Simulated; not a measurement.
# Cu3Cl2: a trial structure relaxed, part 2 of 3

Where does Cu3Cl2 go from the start given, anti-A-type sesquioxide type (P-3m1, No. 164)?

DFT PBE, scalar-relativistic, plane waves, PAW. The steps go on from the part before.

## Step 3: Relaxing cell and atoms

File input.yaml:

```yaml
crystal:
  lattice:
    - [4.0291382949, 0.0, 0.0]
    - [-2.0145691474, 3.4893361187, 0.0]
    - [0.0, 0.0, 6.2686847075]
  atoms:
    - { symbol: Cu, position: [0.0, 0.0, 0.0] }
    - { symbol: Cu, position: [0.3333333333, 0.6666666667, 0.645] }
    - { symbol: Cu, position: [0.6666666667, 0.3333333333, 0.355] }
    - { symbol: Cl, position: [0.3333333333, 0.6666666667, 0.245] }
    - { symbol: Cl, position: [0.6666666667, 0.3333333333, 0.755] }
basis:
  ecutwfc: 420
kpoints:
  mp_grid: { grid: [12, 12, 6] }
hamiltonian:
  xc: pbe
scf:
  occupations: { method: gaussian, width: 0.1 }
output:
  forces: true
  stress: true
  eigenvalues: true
  write_density: true
  write_potential: true
  elf: true
  volumetric_format: npy
relax:
  adjacent_minimum: "off"
  f_tol: 0.01
  max_steps: 80
  cell: { stress_tol: 0.05 }
```

On the command line:

```sh
$ dft run input.yaml --threads 1 --pin off --max-ram 2560MiB --backend cpu --events-out ev --progress --plain --runs-dir out
```

Standard output:

```text
Warning: RAYON_NUM_THREADS=1 ignored (pool sized by the plan → 1); use --threads N
Engine: dft, x86_64-unknown-linux-gnu
Pseudopotentials: kind: paw
Pseudopotential: Cu, paw, valence charge 19, recommended cutoff 420 eV (normal), Cu.paw
Pseudopotential: Cl, paw, valence charge 7, recommended cutoff 420 eV (normal), Cl.paw
Functional definition: PBE
  parameter kappa = 0.804
  parameter beta = 0.06672455060314922
  exchange = pbe_x(kappa = kappa, mu = beta*pi^2/3)
  correlation = pbe_c(beta = beta)
Crystal: 5 atoms, lattice volume = 88.132 Å³
Basis set: ecut = 420 eV, 1737 PW (Γ), exchange–correlation on 54×54×90 points (8 copies of the dense FFT grid, shifted against one another)
Bands: 43, of which v1, the nominal top of the filled ones, is band 36 counted from 1 (35 counted from 0)
Symmetry: 12 space group operations
Space group: P-3m1 (ITA 164), of the structure as read, at distance tolerance 4.5e-5 Å
k-points: 100 of 864
Non-local potential: Cu, projectors of the file, l = 0: 3, l = 1: 2, l = 2: 3, l = 3: 1
Non-local potential: Cl, projectors of the file, l = 0: 2, l = 1: 2, l = 2: 2
PAW form: soft (Blöchl's): semilocal exchange-correlation on the pseudo side does not see the compensation charge
PAW one-centre angular grid: Cu, 590 points (default); XC on 64 Gauss nodes
PAW one-centre angular grid: Cl, 110 points (default); XC on 64 Gauss nodes
Initial density: superposition of atomic densities (neutral atoms: chi_scale 0, normalization atom), corrected by the library's trained network
Initial wavefunctions: pseudopotential atomic-orbital guess
Functional: x = pbe(κ = 0.804, μ = 0.2195149727645171), c = pbe(β = 0.06672455060314922)
SCF iter   1: F=—  HF=-22033.056265 eV  |F-HF|=—  |Δ(HF+E_count)|=         —  Δρ=3.89e-3  dr2=1.36e-2  ethr=1.77e-3  ⟨swp⟩=6.8  Hψ=15619  notcnv=0  defer=4
preconditioner: auto → LDOS  [metal: Δε(μ)=0.035 eV  Ē_g=8.469 eV  σ=0.100 eV  W_gap=0.19  n_scr=22 (ndim 8)  ℏωp=27.1 eV  f_vac=0.045  D(μ)=1.50/eV (n_scr^D=2)  β→1.0]
SCF iter   2: F=—  HF=-22033.067727 eV  |F-HF|=—  |Δ(HF+E_count)|=   1.15e-2  Δρ=1.05e-2  dr2=5.66e-2  ethr=1.92e-5  ⟨swp⟩=2.0  Hψ=9248  notcnv=0  defer=152
SCF iter   3: F=—  HF=-22033.056044 eV  |F-HF|=—  |Δ(HF+E_count)|=   1.17e-2  Δρ=3.68e-3  dr2=7.19e-3  ethr=1.92e-5  ⟨swp⟩=2.0  Hψ=8292  notcnv=0  defer=152
SCF iter   4: F=—  HF=-22033.054183 eV  |F-HF|=—  |Δ(HF+E_count)|=   1.86e-3  Δρ=4.72e-4  dr2=1.66e-4  ethr=1.01e-5  ⟨swp⟩=2.0  Hψ=6605  notcnv=0  defer=10
SCF iter   5: F=—  HF=-22033.054166 eV  |F-HF|=—  |Δ(HF+E_count)|=   1.67e-5  Δρ=3.21e-4  dr2=6.00e-5  ethr=2.34e-7  ⟨swp⟩=2.4  Hψ=6691  notcnv=0  defer=10
SCF iter   6: F=—  HF=-22033.054132 eV  |F-HF|=—  |Δ(HF+E_count)|=   3.37e-5  Δρ=2.06e-4  dr2=2.88e-5  ethr=8.45e-8  ⟨swp⟩=2.0  Hψ=7101  notcnv=0  defer=10
SCF iter   7: F=—  HF=-22033.054127 eV  |F-HF|=—  |Δ(HF+E_count)|=   5.54e-6  Δρ=4.28e-5  dr2=1.32e-6  ethr=4.05e-8  ⟨swp⟩=2.0  Hψ=5207  notcnv=0  defer=10
SCF iter   8: F=-22033.054127 eV  HF=-22033.054127 eV  |F-HF|=1.50e-8  |Δ(HF+E_count)|=   6.80e-8  Δρ=5.23e-6  dr2=2.31e-8  ethr=1.41e-10  ⟨swp⟩=10.1  Hψ=29683  notcnv=0
SCF 1 converged in 8 iterations: F = -22033.054127 eV  dr2 = 2.31e-8
relax step   1: F+E_penalty+E_count = -22033.05412679 eV  Δ(F+E_penalty+E_count) = +0.000e0 eV  max|allowed force component| = 4.560e-2 eV/Å  Δτ_max = 0.0000 Å  P = +0.917 GPa  Ω = 88.132 Å³  (8 SCF iters, dr2 threshold 1.00e-7 eV, accepted)
[... from here on, the SCF cycles and remarks between the steps are left out ...]
relax step   2: F+E_penalty+E_count = -22033.05886144 eV  Δ(F+E_penalty+E_count) = -4.735e-3 eV  max|allowed force component| = 6.506e-2 eV/Å  Δτ_max = 0.0070 Å  P = +0.415 GPa  Ω = 89.097 Å³  energy of the carried Pulay correction = -3.882e-4 eV  (7 SCF iters, dr2 threshold 5.00e-7 eV, accepted)
relax step   3: F+E_penalty+E_count = -22033.08426901 eV  Δ(F+E_penalty+E_count) = -2.541e-2 eV  max|allowed force component| = 2.186e-1 eV/Å  Δτ_max = 0.0702 Å  P = -1.097 GPa  Ω = 92.549 Å³  energy of the carried Pulay correction = -1.742e-3 eV  (8 SCF iters, dr2 threshold 5.00e-7 eV, accepted)
relax step   4: F+E_penalty+E_count = -22033.15431203 eV  Δ(F+E_penalty+E_count) = -7.004e-2 eV  max|allowed force component| = 3.858e-1 eV/Å  Δτ_max = 0.1055 Å  P = -2.235 GPa  Ω = 95.689 Å³  energy of the carried Pulay correction = -2.929e-3 eV  (9 SCF iters, dr2 threshold 5.00e-7 eV, accepted)
relax step   5: F+E_penalty+E_count = -22033.27583203 eV  Δ(F+E_penalty+E_count) = -1.215e-1 eV  max|allowed force component| = 4.572e-1 eV/Å  Δτ_max = 0.1356 Å  P = -3.460 GPa  Ω = 99.045 Å³  energy of the carried Pulay correction = -4.154e-3 eV  (8 SCF iters, dr2 threshold 5.00e-7 eV, accepted)
relax step   6: F+E_penalty+E_count = -22033.54044781 eV  Δ(F+E_penalty+E_count) = -2.646e-1 eV  max|allowed force component| = 4.377e-1 eV/Å  Δτ_max = 0.1948 Å  P = -3.669 GPa  Ω = 97.590 Å³  energy of the carried Pulay correction = -3.629e-3 eV  (9 SCF iters, dr2 threshold 5.00e-7 eV, accepted)
relax step   7: F+E_penalty+E_count = -22033.85192547 eV  Δ(F+E_penalty+E_count) = -3.115e-1 eV  max|allowed force component| = 4.281e-1 eV/Å  Δτ_max = 0.1950 Å  P = -2.037 GPa  Ω = 91.131 Å³  energy of the carried Pulay correction = -1.192e-3 eV  (8 SCF iters, dr2 threshold 5.00e-7 eV, accepted)
relax step   8: F+E_penalty+E_count = -22034.14166177 eV  Δ(F+E_penalty+E_count) = -2.897e-1 eV  max|allowed force component| = 3.783e-1 eV/Å  Δτ_max = 0.1951 Å  P = +0.691 GPa  Ω = 85.730 Å³  energy of the carried Pulay correction = +9.841e-4 eV  (8 SCF iters, dr2 threshold 5.00e-7 eV, accepted)
relax step   9: F+E_penalty+E_count = -22034.41523911 eV  Δ(F+E_penalty+E_count) = -2.736e-1 eV  max|allowed force component| = 1.347e-1 eV/Å  Δτ_max = 0.1958 Å  P = +1.307 GPa  Ω = 84.721 Å³  energy of the carried Pulay correction = +1.406e-3 eV  (8 SCF iters, dr2 threshold 5.00e-7 eV, accepted)
relax step  10: F+E_penalty+E_count = -22034.60940693 eV  Δ(F+E_penalty+E_count) = -1.942e-1 eV  max|allowed force component| = 6.489e-2 eV/Å  Δτ_max = 0.0843 Å  P = +1.518 GPa  Ω = 85.413 Å³  energy of the carried Pulay correction = +1.116e-3 eV  (8 SCF iters, dr2 threshold 5.00e-7 eV, accepted)
relax step  11: F+E_penalty+E_count = -22034.76156771 eV  Δ(F+E_penalty+E_count) = -1.522e-1 eV  max|allowed force component| = 7.713e-2 eV/Å  Δτ_max = 0.0076 Å  P = +1.365 GPa  Ω = 85.737 Å³  energy of the carried Pulay correction = +9.814e-4 eV  (7 SCF iters, dr2 threshold 5.00e-7 eV, accepted)
relax step  12: F+E_penalty+E_count = -22034.85616723 eV  Δ(F+E_penalty+E_count) = -9.460e-2 eV  max|allowed force component| = 9.009e-2 eV/Å  Δτ_max = 0.0279 Å  P = +0.719 GPa  Ω = 87.143 Å³  energy of the carried Pulay correction = +4.019e-4 eV  (8 SCF iters, dr2 threshold 5.00e-7 eV, accepted)
relax step  13: F+E_penalty+E_count = -22034.87118514 eV  Δ(F+E_penalty+E_count) = -1.502e-2 eV  max|allowed force component| = 1.103e-1 eV/Å  Δτ_max = 0.0223 Å  P = -0.825 GPa  Ω = 87.418 Å³  energy of the carried Pulay correction = +2.895e-4 eV  (8 SCF iters, dr2 threshold 5.00e-7 eV, accepted)
relax step  14: F+E_penalty+E_count = -22034.87700948 eV  Δ(F+E_penalty+E_count) = -5.824e-3 eV  max|allowed force component| = 1.290e-1 eV/Å  Δτ_max = 0.0202 Å  P = +0.951 GPa  Ω = 86.331 Å³  energy of the carried Pulay correction = +7.354e-4 eV  (6 SCF iters, dr2 threshold 5.00e-7 eV, accepted)
relax step  15: F+E_penalty+E_count = -22034.88080741 eV  Δ(F+E_penalty+E_count) = -3.798e-3 eV  max|allowed force component| = 1.379e-2 eV/Å  Δτ_max = 0.0064 Å  P = +0.015 GPa  Ω = 87.163 Å³  energy of the carried Pulay correction = +3.935e-4 eV  (7 SCF iters, dr2 threshold 5.00e-7 eV, accepted)
relax step  16: F+E_penalty+E_count = -22034.88087095 eV  Δ(F+E_penalty+E_count) = -6.354e-5 eV  max|allowed force component| = 1.401e-3 eV/Å  Δτ_max = 0.0023 Å  P = +0.020 GPa  Ω = 87.106 Å³  energy of the carried Pulay correction = +4.170e-4 eV  (8 SCF iters, dr2 threshold 1.19e-8 eV, accepted)
relax step  17: F+E_penalty+E_count = -22034.95262400 eV  Δ(F+E_penalty+E_count) = -7.175e-2 eV  max|allowed force component| = 2.062e-3 eV/Å  Δτ_max = 0.0000 Å  P = +1.404 GPa  Ω = 87.106 Å³  stress off target by 3.90e0 GPa  SCF on the basis re-selected at this cell (its energy is not comparable with the rows above)  (11 SCF iters)
relax step  18: F+E_penalty+E_count = -22035.00881182 eV  Δ(F+E_penalty+E_count) = -5.619e-2 eV  max|allowed force component| = 2.119e-2 eV/Å  Δτ_max = 0.0178 Å  P = +1.035 GPa  Ω = 88.453 Å³  energy of the carried Pulay correction = -4.011e-4 eV  (8 SCF iters, dr2 threshold 5.00e-7 eV, accepted)
relax step  19: F+E_penalty+E_count = -22035.05774690 eV  Δ(F+E_penalty+E_count) = -4.894e-2 eV  max|allowed force component| = 3.070e-2 eV/Å  Δτ_max = 0.0199 Å  P = +0.225 GPa  Ω = 90.676 Å³  energy of the carried Pulay correction = -1.084e-3 eV  (8 SCF iters, dr2 threshold 5.00e-7 eV, accepted)
relax step  20: F+E_penalty+E_count = -22035.08237571 eV  Δ(F+E_penalty+E_count) = -2.463e-2 eV  max|allowed force component| = 1.528e-2 eV/Å  Δτ_max = 0.0382 Å  P = +0.018 GPa  Ω = 92.660 Å³  energy of the carried Pulay correction = -1.657e-3 eV  (8 SCF iters, dr2 threshold 5.00e-7 eV, accepted)
relax step  21: F+E_penalty+E_count = -22035.08458683 eV  Δ(F+E_penalty+E_count) = -2.211e-3 eV  max|allowed force component| = 5.832e-3 eV/Å  Δτ_max = 0.0141 Å  P = -0.032 GPa  Ω = 93.312 Å³  energy of the carried Pulay correction = -1.820e-3 eV  (7 SCF iters, dr2 threshold 4.52e-7 eV, accepted)
relax step  22: F+E_penalty+E_count = -22035.08470933 eV  Δ(F+E_penalty+E_count) = -1.225e-4 eV  max|allowed force component| = 1.096e-4 eV/Å  Δτ_max = 0.0005 Å  P = +0.009 GPa  Ω = 93.229 Å³  energy of the carried Pulay correction = -1.802e-3 eV  (6 SCF iters, dr2 threshold 4.09e-8 eV, accepted)
relax step  23: F+E_penalty+E_count = -22035.09619360 eV  Δ(F+E_penalty+E_count) = -1.148e-2 eV  max|allowed force component| = 3.191e-4 eV/Å  Δτ_max = 0.0000 Å  P = +0.274 GPa  Ω = 93.229 Å³  stress off target by 7.32e-1 GPa  SCF on the basis re-selected at this cell (its energy is not comparable with the rows above)  (10 SCF iters)
relax step  24: F+E_penalty+E_count = -22035.10192731 eV  Δ(F+E_penalty+E_count) = -5.734e-3 eV  max|allowed force component| = 4.864e-2 eV/Å  Δτ_max = 0.0214 Å  P = -0.101 GPa  Ω = 94.897 Å³  energy of the carried Pulay correction = -5.777e-4 eV  (8 SCF iters, dr2 threshold 5.00e-7 eV, accepted)
relax step  25: F+E_penalty+E_count = -22035.10694230 eV  Δ(F+E_penalty+E_count) = -5.015e-3 eV  max|allowed force component| = 1.555e-2 eV/Å  Δτ_max = 0.0688 Å  P = +0.162 GPa  Ω = 97.977 Å³  energy of the carried Pulay correction = -1.880e-3 eV  (9 SCF iters, dr2 threshold 1.55e-7 eV, accepted)
relax step  26: F+E_penalty+E_count = -22035.10750411 eV  Δ(F+E_penalty+E_count) = -5.618e-4 eV  max|allowed force component| = 1.426e-2 eV/Å  Δτ_max = 0.0151 Å  P = +0.062 GPa  Ω = 99.066 Å³  energy of the carried Pulay correction = -2.413e-3 eV  (8 SCF iters, dr2 threshold 2.72e-7 eV, accepted)
relax step  27: F+E_penalty+E_count = -22035.10740174 eV  Δ(F+E_penalty+E_count) = +1.024e-4 eV  max|allowed force component| = 5.482e-3 eV/Å  Δτ_max = 0.0058 Å  P = +0.021 GPa  Ω = 99.437 Å³  energy of the carried Pulay correction = -2.612e-3 eV  (9 SCF iters, dr2 threshold 1.54e-8 eV, accepted)
relax step  28: F+E_penalty+E_count = -22035.10982835 eV  Δ(F+E_penalty+E_count) = -2.427e-3 eV  max|allowed force component| = 5.383e-3 eV/Å  Δτ_max = 0.0000 Å  P = +0.008 GPa  Ω = 99.437 Å³  stress off target by 5.91e-2 GPa  SCF on the basis re-selected at this cell (its energy is not comparable with the rows above)  (10 SCF iters)
relax step  29: F+E_penalty+E_count = -22035.10985239 eV  Δ(F+E_penalty+E_count) = -2.405e-5 eV  max|allowed force component| = 3.618e-4 eV/Å  Δτ_max = 0.0064 Å  P = +0.012 GPa  Ω = 99.812 Å³  energy of the carried Pulay correction = -1.145e-4 eV  (9 SCF iters, dr2 threshold 8.73e-9 eV, accepted)
relax step  30: F+E_penalty+E_count = -22035.10971035 eV  Δ(F+E_penalty+E_count) = +1.420e-4 eV  max|allowed force component| = 6.610e-3 eV/Å  Δτ_max = 0.0151 Å  P = +0.022 GPa  Ω = 100.679 Å³  energy of the carried Pulay correction = -3.908e-4 eV  (11 SCF iters, accepted)
relax step  31: F+E_penalty+E_count = -22035.10959400 eV  Δ(F+E_penalty+E_count) = +1.164e-4 eV  max|allowed force component| = 5.019e-3 eV/Å  Δτ_max = 0.0075 Å  P = +0.013 GPa  Ω = 101.123 Å³  energy of the carried Pulay correction = -5.386e-4 eV  (11 SCF iters, accepted)
relax step  32: F+E_penalty+E_count = -22035.10948218 eV  Δ(F+E_penalty+E_count) = +1.118e-4 eV  max|allowed force component| = 1.384e-3 eV/Å  Δτ_max = 0.0062 Å  P = +0.002 GPa  Ω = 101.488 Å³  energy of the carried Pulay correction = -6.635e-4 eV  (10 SCF iters, accepted)
relax step  33: F+E_penalty+E_count = -22035.11005350 eV  Δ(F+E_penalty+E_count) = -5.713e-4 eV  max|allowed force component| = 1.388e-3 eV/Å  Δτ_max = 0.0000 Å  P = -0.011 GPa  Ω = 101.488 Å³  stress off target by 1.49e-2 GPa  SCF on the basis re-selected at this cell (its energy is not comparable with the rows above)  (9 SCF iters)
basis re-selected at this cell: Δ(F+E_penalty+E_count) = -5.713e-4 eV, ΔP = -0.013 GPa vs the last step (what re-selecting the basis moved, of the pressure what is left beyond the Pulay correction that the steps carried, after the strain that the cell walked since its last selection, with what the two solves' SCF thresholds leave and, on support functions, any second-order correction that the steps lacked; it is no measure of the basis error at this ecutwfc). This SCF's stress stands 1.49e-2 GPa from its target on what of the cell is left free (relax.cell.stress_tol is 5.00e-2 GPa) and its largest allowed force component is 1.39e-3 eV/Å (relax.f_tol is 1.00e-2 eV/Å): within both
SCF converged after 9 iterations
Free energy (F): -22035.110054 eV
Harris-Foulkes:  -22035.110054 eV  (|F-HF|=2.18e-11)
Internal energy: -22035.099460 eV  (E = F + TS)
E sigma→0 (E₀):  -22035.104757 eV
Entropy (-TS):   -0.010593 eV (-2.119 meV/atom)
Fermi energy:    6.328728 eV
--- Per-component energies (eV) ---
  E_band       = -1638.411631
  E_kinetic    = 1219.724287
  E_local      = -25968.465426  (includes V_loc(G=0)·N_el)
  E_nonlocal   = 1246.031775
  E_hartree    = 11913.719669
  E_xc         = -477.623752
  E_vxc        = -583.662821  (∫ρ·V_xc dr)
  E_paw        = -6323.587264  (= ΣΔE_a)
  E_vpaw       = -1379.479293  (= ΣTr[D̂ρ^β])
  E_aug_tail   = 0.001020  (compensation charges beyond the density's cutoff)
  E_ewald      = -3644.899768
  E_smearing   = -0.010593  (= −TS)
  E_closure    = 0.000000  (closes the sum)
  Σ components = -22035.110054   (vs F -22035.110054, Δ=0.00e0)
--- Forces (eV/Å), atoms counted from 1 ---
  atom   1  Cu     0.00000000     0.00000000     0.00000000
  atom   2  Cu    -0.00000000    -0.00000000     0.00138769
  atom   3  Cu     0.00000000     0.00000000    -0.00138769
  atom   4  Cl     0.00000000     0.00000000     0.00061303
  atom   5  Cl    -0.00000000    -0.00000000    -0.00061303
  max |Σ_I F_I| component: 9.25e-18 eV/Å
--- Stress (GPa, compression-positive) ---
       -0.008420       0.000000      -0.000000
       -0.000000      -0.008420      -0.000000
       -0.000000      -0.000000      -0.014859
  P = ⅓ Tr σ = -0.0106 GPa (-0.106 kbar)
--- Band table (eV; the first three rows and the last of 100) ---
  k-point 0: bands = ["-105.5215", "-105.5009", "-105.4982", "-62.9441", "-62.9441", "-62.9254", "-62.9199", "-62.8780", "-62.8780", "-62.8694", "-62.8694", "-62.8409", "-9.3466", "-9.3056", "-0.0604", "1.5639", "2.5332", "2.5332", "2.6882", "2.6882", "2.8798", "3.4786", "3.4786", "4.3224", "4.3224", "4.4124", "4.4124", "4.7476", "4.8168", "4.9733", "4.9733", "5.1295", "5.7136", "5.7136", "6.1087", "6.1087", "8.3217", "11.1720", "13.1173", "13.4789", "14.6510", "14.6510", "15.3394"]
[... 3 lines left out ...]
--- Relaxed structure (29 steps of the walk, 29 accepted, 4 SCFs on fresh bases) ---
  F+E_penalty+E_count = -22035.11005350 eV   max|allowed force component| = 1.388e-3 eV/Å   (the final SCF, on the basis selected at the relaxed cell)
  cell:  # Å, volume = 101.4878 Å³
    - [3.529244594517137, -2.5285872565995687e-11, -1.0927281186511493e-32]
    - [-1.7646222972366703, 3.056415475033394, -1.583500014584022e-33]
    - [-1.7001074536443943e-32, -1.266037465479869e-32, 9.40848068145235]
  atoms:
    - { symbol: Cu, position: [1.6993989063692136e-33, -2.897723768498322e-34, 8.025125389244565e-19] }
    - { symbol: Cu, position: [0.33333333333333326, 0.6666666666666666, 0.8497359096243827] }
    - { symbol: Cu, position: [0.6666666666666667, 0.33333333333333326, 0.15026409037561742] }
    - { symbol: Cl, position: [0.33333333333333326, 0.6666666666666666, 0.2797263642399782] }
    - { symbol: Cl, position: [0.6666666666666667, 0.33333333333333326, 0.7202736357600217] }
```

Run time: 12 min. Hardware: 1 thread of Intel Xeon Platinum 8488C (Sapphire Rapids), shared host; peak memory 0.62 GiB.

Relaxation path:

| step | E - E(step 1) (eV/cell) | largest force component (eV/Å) | pressure (GPa) | volume (Å³) |
| --- | --- | --- | --- | --- |
| 1 | 0.0000 | 0.0456 | 0.92 | 88.13 |
| 2 | -0.0047 | 0.0651 | 0.41 | 89.10 |
| 3 | -0.0301 | 0.2186 | -1.10 | 92.55 |
| 4 | -0.1002 | 0.3858 | -2.23 | 95.69 |
| 5 | -0.2217 | 0.4572 | -3.46 | 99.05 |
| 6 | -0.4863 | 0.4377 | -3.67 | 97.59 |
| 7 | -0.7978 | 0.4281 | -2.04 | 91.13 |
| 8 | -1.0875 | 0.3783 | 0.69 | 85.73 |
| 9 | -1.3611 | 0.1347 | 1.31 | 84.72 |
| 10 | -1.5553 | 0.0649 | 1.52 | 85.41 |
| 11 | -1.7074 | 0.0771 | 1.36 | 85.74 |
| 12 | -1.8020 | 0.0901 | 0.72 | 87.14 |
| 13 | -1.8171 | 0.1103 | -0.83 | 87.42 |
| 14 | -1.8229 | 0.1290 | 0.95 | 86.33 |
| 15 | -1.8267 | 0.0138 | 0.01 | 87.16 |
| 16 | -1.8267 | 0.0014 | 0.02 | 87.11 |
| 17 | -1.8985 | 0.0021 | 1.40 | 87.11 |
| 18 | -1.9547 | 0.0212 | 1.04 | 88.45 |
| 19 | -2.0036 | 0.0307 | 0.22 | 90.68 |
| 20 | -2.0282 | 0.0153 | 0.02 | 92.66 |
| 21 | -2.0305 | 0.0058 | -0.03 | 93.31 |
| 22 | -2.0306 | 0.0001 | 0.01 | 93.23 |
| 23 | -2.0421 | 0.0003 | 0.27 | 93.23 |
| 24 | -2.0478 | 0.0486 | -0.10 | 94.90 |
| 25 | -2.0528 | 0.0156 | 0.16 | 97.98 |
| 26 | -2.0534 | 0.0143 | 0.06 | 99.07 |
| 27 | -2.0533 | 0.0055 | 0.02 | 99.44 |
| 28 | -2.0557 | 0.0054 | 0.01 | 99.44 |
| 29 | -2.0557 | 0.0004 | 0.01 | 99.81 |
| 30 | -2.0556 | 0.0066 | 0.02 | 100.68 |
| 31 | -2.0555 | 0.0050 | 0.01 | 101.12 |
| 32 | -2.0554 | 0.0014 | 0.00 | 101.49 |
| 33 | -2.0559 | 0.0014 | -0.01 | 101.49 |

Step 1 is the start. Steps 17, 23, 28, 33 each repeat the geometry before them on a plane-wave basis chosen anew, so the energy can jump there without any move.

|  | before | after | change |
| --- | --- | --- | --- |
| a (Å) | 4.029 | 3.529 | -12.4 % |
| b (Å) | 4.029 | 3.529 | -12.4 % |
| c (Å) | 6.269 | 9.408 | +50.1 % |
| volume (Å³/atom) | 17.63 | 20.30 | +15.2 % |
| shortest distance (Å) | 2.426 | 2.374 | -2.2 % |
| space group (0.01 Å) | P-3m1 | P-3m1 | same |

The end holds layers, chains or molecules that no bond joins, and this functional has no dispersion term, so the space between them comes out too large.

Forces and stress were held to the start's 12 operations: a distortion of lower symmetry was not tested.

Density in a lattice plane of the grid's cell (edges 3.53 and 9.41 Å, at 0.333 of the third edge), which holds Cu and Cl.

Ten even steps from ' ' (0.00 e/Å³) to '@' (53.81 e/Å³):
```
                    
                    
                    
                    
                    
                    
                    
                    
                    
                    
                    
                    
                    
                    
                    
            ....    
            ##@@::  
            ....    
                    
                    
```
Columns run along the first of these edges and rows up along the second, over one cell in 10 and 20 even steps from the bottom left corner. Atoms in the plane (fractional): Cu at (0.67, 0.15), Cl at (0.67, 0.72).

ELF in the same plane.

Ten even steps from '0' (0.00) to '9' (0.89):
```
2222211112
2222110011
1111134532
2111589886
6114896589
7105996589
6003899999
3001689987
0000134542
0000000000
0110000000
3453100000
6776300002
7887410013
6886311112
2443114421
1111128941
2111123421
2112211112
1111222122
```
Columns run along the first of these edges and rows up along the second, over one cell in 10 and 20 even steps from the bottom left corner. Atoms in the plane (fractional): Cu at (0.67, 0.15), Cl at (0.67, 0.72).

Both are smooth fields of the valence electrons: close to the nuclei they are not physical.

The highest ELF values outside the cores: 0.90 beside Cl, off the lines to its neighbours, 0.7 Å from Cl; 0.87 in the shell around Cl, 0.7 Å from Cl.

(Part 2 of 3 ends here.)
